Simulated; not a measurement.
# interstitial Li in Si: molecular dynamics, part 3 of 3

Purpose: to see whether the interstitial stays in its void or moves on. The start is relaxed first. Runs: 180 steps of 1 fs under a Langevin thermostat at 600 K; 130 steps of 1 fs under a Nosé-Hoover thermostat at 840 K. The host cell (diamond) has 16 atoms; the extra atom is the last.

DFT PBE+D3(BJ), plane waves, PAW, scalar-relativistic, collinear spin. Earlier steps stand in the parts before.

**11. Frames from the trajectory**

Extended XYZ, with forces in eV/Å:

```xyz
17
Lattice="0.000 5.430 5.430 5.430 0.000 5.430 5.430 5.430 0.000" Properties=species:S:1:pos:R:3:forces:R:3 pbc="T T T" time_fs=22.0 T=744 dE=0.2015
Si   -0.167    0.065    0.155   -0.325   -0.713   -0.763
Si    1.089    1.368    1.523    0.295    0.857    0.834
Si    2.535    2.625    0.072    1.736    0.319    1.615
Si    4.051    3.980    1.413   -0.233   -0.744   -0.746
Si    2.476   -0.037    2.945    0.433    2.524   -0.527
Si    3.971    1.516    4.160    0.638   -1.557   -0.882
Si    5.514    2.659    2.687   -1.174    1.152    0.789
Si    6.706    4.114    4.291   -0.867   -1.517   -0.350
Si   -0.381    2.901    2.769    0.678   -0.859    0.111
Si    1.191    4.000    4.200   -0.539    0.536   -0.666
Si    2.591    5.247    2.614    0.263   -0.172    1.272
Si    4.018    6.633    4.130   -0.876    0.929   -0.898
Si    2.549    2.611    5.519   -0.350    1.254   -0.013
Si    3.633    4.251    6.810    0.878   -1.343    0.306
Si    5.266    5.345    5.595   -0.968   -0.423   -0.765
Si    6.650    6.638    6.739    0.947    0.272    0.898
Li    6.884    6.684    9.551   -0.535   -0.514   -0.214
17
Lattice="0.000 5.430 5.430 5.430 0.000 5.430 5.430 5.430 0.000" Properties=species:S:1:pos:R:3:forces:R:3 pbc="T T T" time_fs=43.0 T=728 dE=0.2385
Si   -0.134    0.074    0.275   -0.280   -0.777   -0.024
Si    1.185    1.506    1.602    0.165    0.142    0.075
Si    2.650    2.648    0.129   -0.585   -1.244   -1.344
Si    3.979    3.977    1.238    0.288    0.513    2.246
Si    2.604    0.275    2.990   -1.301   -2.400   -1.398
Si    4.078    1.380    4.162    0.134    1.643    0.902
Si    5.403    2.658    2.620   -0.146    0.627    0.733
Si    6.733    4.001    4.187   -0.353    0.622   -0.456
Si   -0.410    2.734    2.778   -0.158    1.027   -0.736
Si    0.987    3.988    4.177    0.652    0.509   -0.430
Si    2.595    5.281    2.726    0.333   -1.313    0.557
Si    4.003    6.586    4.082   -0.775    0.297    0.815
Si    2.470    2.690    5.423    0.430   -0.297    0.247
Si    3.641    4.242    6.750   -0.002   -0.803    1.516
Si    5.260    5.290    5.574    0.926    0.195   -0.687
Si    6.738    6.616    6.865   -0.481    0.575   -1.144
Li    6.531    6.566    9.733    1.153    0.684   -0.873
17
Lattice="0.000 5.430 5.430 5.430 0.000 5.430 5.430 5.430 0.000" Properties=species:S:1:pos:R:3:forces:R:3 pbc="T T T" time_fs=65.0 T=671 dE=0.3631
Si   -0.106    0.007    0.355    1.003    1.125   -0.592
Si    1.300    1.671    1.677   -0.743   -0.994   -1.414
Si    2.716    2.537    0.044   -0.907    1.595    0.132
Si    3.912    4.015    1.346   -0.528   -0.297    0.492
Si    2.613    0.304    2.878    0.607   -2.124    0.824
Si    4.168    1.421    4.257   -1.679    0.440    0.115
Si    5.267    2.741    2.657    1.005   -0.949   -0.034
Si    6.708    3.961    4.019    0.572    1.074    0.402
Si   -0.462    2.688    2.703   -0.139    0.513    0.647
Si    0.865    4.050    4.097    0.756   -0.377    0.562
Si    2.617    5.141    2.906   -0.949    0.118   -1.104
Si    3.901    6.590    4.132    1.464   -0.566    0.157
Si    2.438    2.747    5.366    0.417   -0.285    0.488
Si    3.675    4.124    6.871    0.236    0.832   -0.988
Si    5.352    5.248    5.470   -0.248    0.026    0.766
Si    6.779    6.666    6.855   -0.640   -0.095   -0.394
Li    6.683    6.714    9.504   -0.229   -0.037   -0.058
17
Lattice="0.000 5.430 5.430 5.430 0.000 5.430 5.430 5.430 0.000" Properties=species:S:1:pos:R:3:forces:R:3 pbc="T T T" time_fs=87.0 T=554 dE=0.6199
Si    0.027    0.077    0.363   -1.273    0.085   -0.294
Si    1.315    1.672    1.576   -0.348   -1.357    0.308
Si    2.644    2.628   -0.047    0.517    1.276    0.638
Si    3.829    4.029    1.521    1.285   -0.255   -2.125
Si    2.664    0.055    2.845    0.456    2.343    0.273
Si    4.050    1.528    4.377    0.407   -1.635   -0.948
Si    5.263    2.702    2.693   -0.156   -0.083   -0.281
Si    6.747    4.063    3.914   -0.612   -0.806    1.096
Si   -0.505    2.707    2.716    1.077   -0.806    0.797
Si    0.854    4.054    4.105   -0.106   -0.741    1.122
Si    2.507    5.035    2.950   -0.002    1.934   -0.501
Si    3.976    6.519    4.215   -0.305    0.133   -0.655
Si    2.454    2.769    5.389   -0.727    0.576    0.529
Si    3.742    4.111    6.847    0.418    0.244   -1.627
Si    5.425    5.215    5.468   -0.352    0.010    0.663
Si    6.722    6.706    6.775   -0.097   -0.571    0.307
Li    6.799    6.874    9.205   -0.183   -0.347    0.700
17
Lattice="0.000 5.430 5.430 5.430 0.000 5.430 5.430 5.430 0.000" Properties=species:S:1:pos:R:3:forces:R:3 pbc="T T T" time_fs=108.0 T=676 dE=0.3925
Si   -0.019    0.146    0.313   -1.663   -1.250   -0.344
Si    1.297    1.510    1.508    0.929    0.830    0.855
Si    2.622    2.885   -0.030    0.277   -2.027    0.101
Si    3.897    4.029    1.439    0.441    1.198    0.282
Si    2.779    0.070    2.851   -0.586    0.455   -0.805
Si    3.954    1.435    4.366    0.325    0.088   -0.639
Si    5.250    2.638    2.692   -0.455    0.273    0.071
Si    6.720    4.086    3.949   -0.210   -0.080   -0.228
Si   -0.410    2.630    2.824    0.289    0.084   -0.996
Si    0.853    3.974    4.255    0.216    0.779   -0.557
Si    2.405    5.162    2.889    1.124   -0.424   -0.834
Si    4.027    6.464    4.201   -1.402    1.028   -0.036
Si    2.396    2.837    5.480    0.330   -1.036   -0.074
Si    3.851    4.140    6.647   -0.281   -0.858    2.450
Si    5.449    5.192    5.543    0.198    0.501   -1.302
Si    6.652    6.678    6.753    0.469    0.319    1.178
Li    6.770    6.857    9.316   -0.002    0.122    0.879
17
Lattice="0.000 5.430 5.430 5.430 0.000 5.430 5.430 5.430 0.000" Properties=species:S:1:pos:R:3:forces:R:3 pbc="T T T" time_fs=130.0 T=784 dE=0.2065
Si   -0.260    0.084    0.223    1.904    1.078   -0.325
Si    1.368    1.429    1.533   -0.694    0.780   -0.561
Si    2.660    2.900    0.015    0.408   -0.818    0.157
Si    4.013    4.148    1.380   -1.776   -1.545    1.802
Si    2.812    0.151    2.735   -0.946   -2.005   -0.268
Si    3.902    1.358    4.263   -0.462    1.644    0.238
Si    5.181    2.615    2.703    0.519    0.354    0.397
Si    6.664    4.072    3.962    0.951   -0.103   -0.785
Si   -0.253    2.559    2.815   -0.288    0.447   -0.219
Si    0.881    3.982    4.327    0.724    0.336   -1.469
Si    2.448    5.274    2.733    0.188   -0.590    1.286
Si    3.887    6.554    4.176    0.166    0.478    0.130
Si    2.382    2.775    5.578    0.931   -0.567   -0.210
Si    3.949    4.051    6.747    0.273   -0.383    0.999
Si    5.466    5.248    5.467   -1.331    0.820   -0.105
Si    6.630    6.684    6.880   -0.345    0.398   -0.214
Li    6.734    6.824    9.898   -0.223   -0.323   -0.853
```

Reading of run 2. Against a set 840 K the second half averages 648 K, going from 671 to 784 K over that half; 26 meV/atom has gone into potential energy, and a thermostat that acts over some 200 fs has not made it up in 130 fs. The conserved energy strays from its start by at most 0.03 meV/atom, under 0.1 % of the mean kinetic energy, so a step of 1 fs is short enough over this time. The farthest move is 0.70 Å against a mean nearest distance of 2.3 Å: a large displacement, and the run is too short to tell whether atoms leave their places. The interstitial Li17 strays up to 0.71 Å from where this run began and ends 0.71 Å from it (the host's drift taken out), so it has kept its site.

**12. Outcome**

What follows sums up all 3 parts.

| quantity | value |
| --- | --- |
| relaxation of the start | 7 moves, 0.908 eV lower |
| run 1: length | 180 steps of 1 fs |
| run 1: temperature, first and last step | 565 and 678 K |
| run 1: temperature, second half | mean 567 K, from 407 to 729 K |
| run 1: potential energy, second half | +72 meV/atom from this run's first step |
| run 1: mean square displacement, second half | Li 0.102, Si 0.033 Å² |
| run 2: length | 130 steps of 1 fs |
| run 2: temperature, first and last step | 840 and 784 K |
| run 2: temperature, second half | mean 648 K, from 542 to 784 K |
| run 2: potential energy, second half | +26 meV/atom from this run's first step |
| run 2: largest change of the conserved energy | 0.03 meV/atom |
| run 2: mean square displacement, second half | Li 0.135, Si 0.117 Å² |

Mean temperatures of the second halves: 567 K, 648 K. In the last run: the interstitial Li17 strays up to 0.71 Å from where this run began and ends 0.71 Å from it (the host's drift taken out), so it has kept its site. 130 fs on 17 atoms is far too short and small for converged averages.

Wall time of the runs with 17 atoms in the input: PBE-D3(BJ) relaxation, 2.5 min; PBE-D3(BJ) dynamics run (2 runs), 18 to 34 min each. They ran on one thread of Arm Neoverse V1. Launch command: `dft run input.yaml --threads 1 --pin off --max-ram 3072MiB --backend cpu --events-out ev --progress --plain --runs-dir out`. The times give a sense of scale, and aren't a controlled comparison. The machines were shared, and the program was a development build.
